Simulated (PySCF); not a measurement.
# C₈H₁₄: magnetic properties

What do calculations give for the magnetic properties of C₈H₁₄ (`C=C(CCC)C1CC1`)?

Programs: PySCF 2.14.0, with routines of our own; each step states its level. All values are computed. Atoms count from 0.

## 1. The system as given

22 atoms, charge 0, multiplicity 1; geometry from: GFN2-xTB.

## 2. Magnetic properties: GIAO PBE/pcSseg-1

Job settings and geometry (Å):

```
{"job": {"kind": "mag", "xc": "PBE", "basis": "pcSseg-1", "isotopologues": 2}, "charge": 0, "multiplicity": 1}
C     -0.620745    -1.682963    -1.388645
C     -0.398783    -0.678038    -0.556268
C      0.792447    -0.642506     0.361112
C      1.761025     0.492081     0.013922
C      2.976942     0.484144     0.931299
C     -1.309792     0.499280    -0.476229
C     -2.798200     0.335578    -0.515519
C     -2.124346     0.730822     0.763461
H      0.040921    -2.531184    -1.444973
H     -1.471283    -1.696648    -2.048972
H      0.448885    -0.504681     1.390065
H      1.323588    -1.594774     0.304734
H      2.082300     0.382524    -1.024486
H      1.247841     1.450533     0.106607
H      3.517052    -0.455931     0.842193
H      2.672832     0.606287     1.968922
H      3.654332     1.295478     0.675176
H     -0.909420     1.386036    -0.956799
H     -3.197687    -0.664589    -0.581061
H     -3.385002     1.075031    -1.039520
H     -2.068805    -0.008105     1.548851
H     -2.244512     1.741010     1.125282
```

With the program's defaults for keys left out, this is: GIAO PBE/pcSseg-1 magnetisability, rotational g tensor and spin-rotation constants, non-relativistic, gas phase.

The run is started by

```sh
> OMP_NUM_THREADS=1 python excited_run.py task.json out
```

This one command runs all jobs of the session in turn.

What it wrote:

```text
coarse grid: 17368 points
cycle   1  E = -312.5413225985  dE =  6.514e-01  |g| = 6.990e-01  |ddm| = 4.155e+00
cycle   2  E = -312.3821251245  dE =  1.592e-01  |g| = 1.039e+00  |ddm| = 1.746e+00
cycle   3  E = -312.6796630557  dE = -2.975e-01  |g| = 7.606e-02  |ddm| = 1.153e+00
cycle   4  E = -312.6800904363  dE = -4.274e-04  |g| = 6.156e-02  |ddm| = 1.299e-01
cycle   5  E = -312.6810493831  dE = -9.589e-04  |g| = 1.424e-02  |ddm| = 6.171e-02
cycle   6  E = -312.6810936849  dE = -4.430e-05  |g| = 5.734e-03  |ddm| = 1.678e-02
cycle   7  E = -312.6811016571  dE = -7.972e-06  |g| = 5.544e-04  |ddm| = 5.949e-03
final grid: 164872 points
cycle   8  E = -312.7508331129  dE = -6.210e-05  |g| = 1.718e-02  |ddm| = 5.813e-02
cycle   9  E = -312.7507308617  dE =  1.023e-04  |g| = 2.597e-02  |ddm| = 4.129e-02
cycle  10  E = -312.7509084160  dE = -1.776e-04  |g| = 3.521e-03  |ddm| = 2.719e-02
cycle  11  E = -312.7509116464  dE = -3.230e-06  |g| = 6.966e-04  |ddm| = 3.720e-03
cycle  12  E = -312.7509117599  dE = -1.135e-07  |g| = 1.875e-04  |ddm| = 6.354e-04
cycle  13  E = -312.7509117683  dE = -8.459e-09  |g| = 3.317e-05  |ddm| = 2.267e-04
cycle  14  E = -312.7509117686  dE = -2.584e-10  |g| = 6.882e-06  |ddm| = 4.490e-05
converged SCF energy = -312.7509117686

Magnetisability tensor (1e-30 J/T^2)
    -1437.33      -22.22       24.96
      -22.22    -1548.78       79.84
       24.96       79.84    -1474.17
isotropic -1486.76   principal values   -1605.76  -1437.04  -1417.48
isotropic susceptibility -89.535 1e-6 cm^3/mol

Inertial axes            a          b          c
rot. const./GHz      3.5565     1.1545     0.9574
chi total           -86.088    -87.073    -95.444
chi diamagnetic    -479.024  -1214.518  -1436.311
chi paramagnetic    392.937   1127.446   1340.867
quadrupole/D A       -0.292      1.012     -0.720
g nuclear            0.6465     0.6084     0.6047
g electronic        -0.6565    -0.6115    -0.6031
g total             -0.0100    -0.0031     0.0016

Spin-rotation constants (kHz, H = +C I.J)
atom  isotope        aa         bb         cc
  8     1H       -0.142      0.009     -0.088
  9     1H        0.187     -0.106     -0.083
 10     1H       -0.377     -0.043     -0.031
 11     1H       -0.255     -0.023     -0.084
 12     1H       -0.384     -0.058     -0.032
 13     1H       -0.300     -0.010     -0.083
 14     1H       -0.287     -0.028     -0.090
 15     1H       -0.390     -0.059     -0.037
 16     1H       -0.231     -0.105     -0.035
 17     1H       -0.327     -0.108     -0.005
 18     1H       -0.269     -0.059     -0.080
 19     1H       -0.186     -0.118     -0.050
 20     1H       -0.402     -0.129      0.005
 21     1H       -0.404      0.010     -0.101
  0    13C*       1.334      0.346      0.204
  1    13C*       1.686      0.473      0.211
  2    13C*       0.613      0.243      0.197
  3    13C*       0.607      0.195      0.151
  4    13C*       0.481      0.177      0.146
  5    13C*       0.669      0.148      0.135
  6    13C*       0.631      0.134      0.103
* in the singly substituted isotopologue

Isotopologues: g along a, b, c
2H    at 8,9,10,11,12,1    -0.0078    -0.0026     0.0013
13C   at 0                 -0.0097    -0.0031     0.0016
```

Run time: 41 s. Hardware: 1 thread of Intel Xeon 6975P-C, shared host; peak memory 0.73 GiB.

From this job:

| quantity | value |
| --- | --- |
| magnetisability | -1487·10⁻³⁰ J/T² |
| molar susceptibility | -89.5·10⁻⁶ cm³/mol |
| rotational g (a, b, c) | -0.0100, -0.0031, 0.0016 |

## 3. Magnetic properties: GIAO X3LYP/cc-pVDZ

The job, as its differences from that of step 2:

```diff
@@ -1,2 +1,2 @@
-{"job": {"kind": "mag", "xc": "PBE", "basis": "pcSseg-1", "isotopologues": 2}, "charge": 0, "multiplicity": 1}
+{"job": {"kind": "mag", "xc": "X3LYP", "basis": "cc-pVDZ", "scf": {"level_shift": 0.1}}, "charge": 0, "multiplicity": 1}
 C     -0.620745    -1.682963    -1.388645
```

Method: GIAO X3LYP/cc-pVDZ magnetisability, rotational g tensor and spin-rotation constants, non-relativistic, gas phase.

What it wrote:

```text
final grid: 164872 points
cycle   1  E = -313.0265010982  dE =  9.239e-01  |g| = 3.789e-01  |ddm| = 8.618e+00
cycle   2  E = -313.0439328384  dE = -1.743e-02  |g| = 3.103e-01  |ddm| = 1.485e+00
cycle   3  E = -313.0690614361  dE = -2.513e-02  |g| = 2.688e-02  |ddm| = 5.395e-01
cycle   4  E = -313.0692405779  dE = -1.791e-04  |g| = 1.446e-02  |ddm| = 7.496e-02
cycle   5  E = -313.0692917562  dE = -5.118e-05  |g| = 2.980e-03  |ddm| = 2.547e-02
cycle   6  E = -313.0692935132  dE = -1.757e-06  |g| = 1.210e-03  |ddm| = 5.741e-03
cycle   7  E = -313.0692938807  dE = -3.675e-07  |g| = 2.530e-04  |ddm| = 2.127e-03
cycle   8  E = -313.0692938964  dE = -1.574e-08  |g| = 5.222e-05  |ddm| = 4.699e-04
cycle   9  E = -313.0692938971  dE = -6.983e-10  |g| = 1.254e-05  |ddm| = 1.005e-04
level shift removed, Fock matrix diagonalised once more
converged SCF energy = -313.0692938971

Magnetisability tensor (1e-30 J/T^2)
    -1424.08      -23.13       29.13
      -23.13    -1551.03       79.82
       29.13       79.82    -1471.42
isotropic -1482.17   principal values   -1607.14  -1432.28  -1407.10
isotropic susceptibility -89.259 1e-6 cm^3/mol

Inertial axes            a          b          c
rot. const./GHz      3.5565     1.1545     0.9574
chi total           -85.221    -87.117    -95.438
chi diamagnetic    -478.249  -1213.641  -1435.819
chi paramagnetic    393.028   1126.524   1340.381
quadrupole/D A       -0.395      0.737     -0.342
g nuclear            0.6465     0.6084     0.6047
g electronic        -0.6567    -0.6110    -0.6029
g total             -0.0101    -0.0026     0.0019

Spin-rotation constants (kHz, H = +C I.J)
atom  isotope        aa         bb         cc
  8     1H       -0.153      0.006     -0.089
  9     1H        0.181     -0.109     -0.084
 10     1H       -0.380     -0.045     -0.031
 11     1H       -0.258     -0.024     -0.084
 12     1H       -0.385     -0.059     -0.033
 13     1H       -0.302     -0.011     -0.084
 14     1H       -0.288     -0.029     -0.091
 15     1H       -0.393     -0.060     -0.038
 16     1H       -0.231     -0.107     -0.037
 17     1H       -0.333     -0.110     -0.006
 18     1H       -0.272     -0.061     -0.081
 19     1H       -0.190     -0.120     -0.051
 20     1H       -0.405     -0.130      0.005
 21     1H       -0.407      0.009     -0.103
  0    13C*       1.226      0.313      0.180
  1    13C*       1.556      0.433      0.188
  2    13C*       0.541      0.211      0.176
  3    13C*       0.529      0.172      0.132
  4    13C*       0.420      0.153      0.126
  5    13C*       0.585      0.124      0.117
  6    13C*       0.558      0.110      0.083
* in the singly substituted isotopologue
```

It took 28 s on 1 thread of Intel Xeon 6975P-C, shared host; peak memory 0.85 GiB.

Key values:

| quantity | value |
| --- | --- |
| magnetisability | -1482·10⁻³⁰ J/T² |
| molar susceptibility | -89.3·10⁻⁶ cm³/mol |
| rotational g (a, b, c) | -0.0101, -0.0026, 0.0019 |

## 4. Magnetic properties: GIAO HCTH407/pcSseg-1

The job, as its differences from that of step 3:

```diff
@@ -1,2 +1,2 @@
-{"job": {"kind": "mag", "xc": "X3LYP", "basis": "cc-pVDZ", "scf": {"level_shift": 0.1}}, "charge": 0, "multiplicity": 1}
+{"job": {"kind": "mag", "xc": "HCTH407", "basis": "pcSseg-1", "scf": {"aux": "sto-3g", "max_cycle": 77}}, "charge": 0, "multiplicity": 1}
 C     -0.620745    -1.682963    -1.388645
```

Level: GIAO HCTH407/pcSseg-1 magnetisability, rotational g tensor and spin-rotation constants, non-relativistic, gas phase.

What it wrote:

```text
final grid: 164872 points
cycle   1  E = -320.1240355183  dE = -3.356e-01  |g| = 4.027e-01  |ddm| = 4.544e+00
cycle   2  E = -320.1637641432  dE = -3.973e-02  |g| = 2.334e-01  |ddm| = 8.646e-01
cycle   3  E = -320.1679503443  dE = -4.186e-03  |g| = 1.979e-01  |ddm| = 3.761e-01
cycle   4  E = -320.1766502031  dE = -8.700e-03  |g| = 8.925e-02  |ddm| = 2.449e-01
cycle   5  E = -320.1789022946  dE = -2.252e-03  |g| = 9.016e-03  |ddm| = 9.917e-02
cycle   6  E = -320.1789206401  dE = -1.835e-05  |g| = 2.233e-03  |ddm| = 1.273e-02
cycle   7  E = -320.1789218006  dE = -1.160e-06  |g| = 7.203e-04  |ddm| = 3.273e-03
cycle   8  E = -320.1789219410  dE = -1.405e-07  |g| = 1.289e-04  |ddm| = 1.041e-03
cycle   9  E = -320.1789219455  dE = -4.498e-09  |g| = 2.775e-05  |ddm| = 2.546e-04
cycle  10  E = -320.1789219457  dE = -1.708e-10  |g| = 1.068e-05  |ddm| = 4.700e-05
converged SCF energy = -320.1789219457

Magnetisability tensor (1e-30 J/T^2)
    -1215.23      -20.01       32.49
      -20.01    -1315.34       51.80
       32.49       51.80    -1241.15
isotropic -1257.24   principal values   -1350.04  -1230.35  -1191.34
isotropic susceptibility -75.713 1e-6 cm^3/mol

Inertial axes            a          b          c
rot. const./GHz      3.5565     1.1545     0.9574
chi total           -72.522    -74.715    -79.901
chi diamagnetic    -471.861  -1208.176  -1429.932
chi paramagnetic    399.338   1133.461   1350.030
quadrupole/D A       -1.201      1.498     -0.297
g nuclear            0.6465     0.6084     0.6047
g electronic        -0.6672    -0.6147    -0.6072
g total             -0.0207    -0.0064    -0.0025

Spin-rotation constants (kHz, H = +C I.J)
atom  isotope        aa         bb         cc
  8     1H       -0.152     -0.008     -0.085
  9     1H        0.153     -0.110     -0.081
 10     1H       -0.380     -0.047     -0.034
 11     1H       -0.272     -0.021     -0.086
 12     1H       -0.395     -0.062     -0.033
 13     1H       -0.295     -0.015     -0.091
 14     1H       -0.274     -0.021     -0.093
 15     1H       -0.391     -0.053     -0.036
 16     1H       -0.207     -0.111     -0.032
 17     1H       -0.338     -0.121     -0.006
 18     1H       -0.296     -0.051     -0.079
 19     1H       -0.178     -0.122     -0.046
 20     1H       -0.394     -0.141      0.017
 21     1H       -0.404      0.027     -0.112
  0    13C*       1.009      0.241      0.174
  1    13C*       0.997      0.278      0.140
  2    13C*       0.572      0.189      0.156
  3    13C*       0.575      0.170      0.147
  4    13C*       0.558      0.177      0.147
  5    13C*       0.565      0.131      0.092
  6    13C*       0.603      0.134      0.099
* in the singly substituted isotopologue
```

Wall time 21 s (1 thread of Intel Xeon 6975P-C, shared host); peak memory 0.53 GiB.

A normal end doesn't make this result sound: the fitting basis sto-3g is not made for Coulomb and exchange fitting here.

## 5. The levels compared

```csv
level,ξ (10⁻³⁰ J/T²),g(a),g(b),gap (eV),functions,time
GIAO PBE/pcSseg-1,-1487,-0.0100,-0.0031,5.39,206,41 s
GIAO X3LYP/cc-pVDZ,-1482,-0.0101,-0.0026,7.31,182,28 s
```

## 6. Outcome

| quantity | value |
| --- | --- |
| magnetisability (step 2, GIAO PBE/pcSseg-1) | -1487·10⁻³⁰ J/T² |
| molar susceptibility (step 2, GIAO PBE/pcSseg-1) | -89.5·10⁻⁶ cm³/mol |
| rotational g (a, b, c) (step 2, GIAO PBE/pcSseg-1) | -0.0100, -0.0031, 0.0016 |
| magnetisability over the levels | -1487 to -1482·10⁻³⁰ J/T² |
| runs | 0 failed, 1 ended on unsound input |

**Reading.** The magnetisability spreads by 0.3 % over 2 levels, from GIAO PBE/pcSseg-1 (41 s) to GIAO X3LYP/cc-pVDZ (28 s); the runs took 28 s to 41 s. Two levels can agree by chance, so this spread shows no convergence. Vibrational averaging and real surroundings are missing from these values.
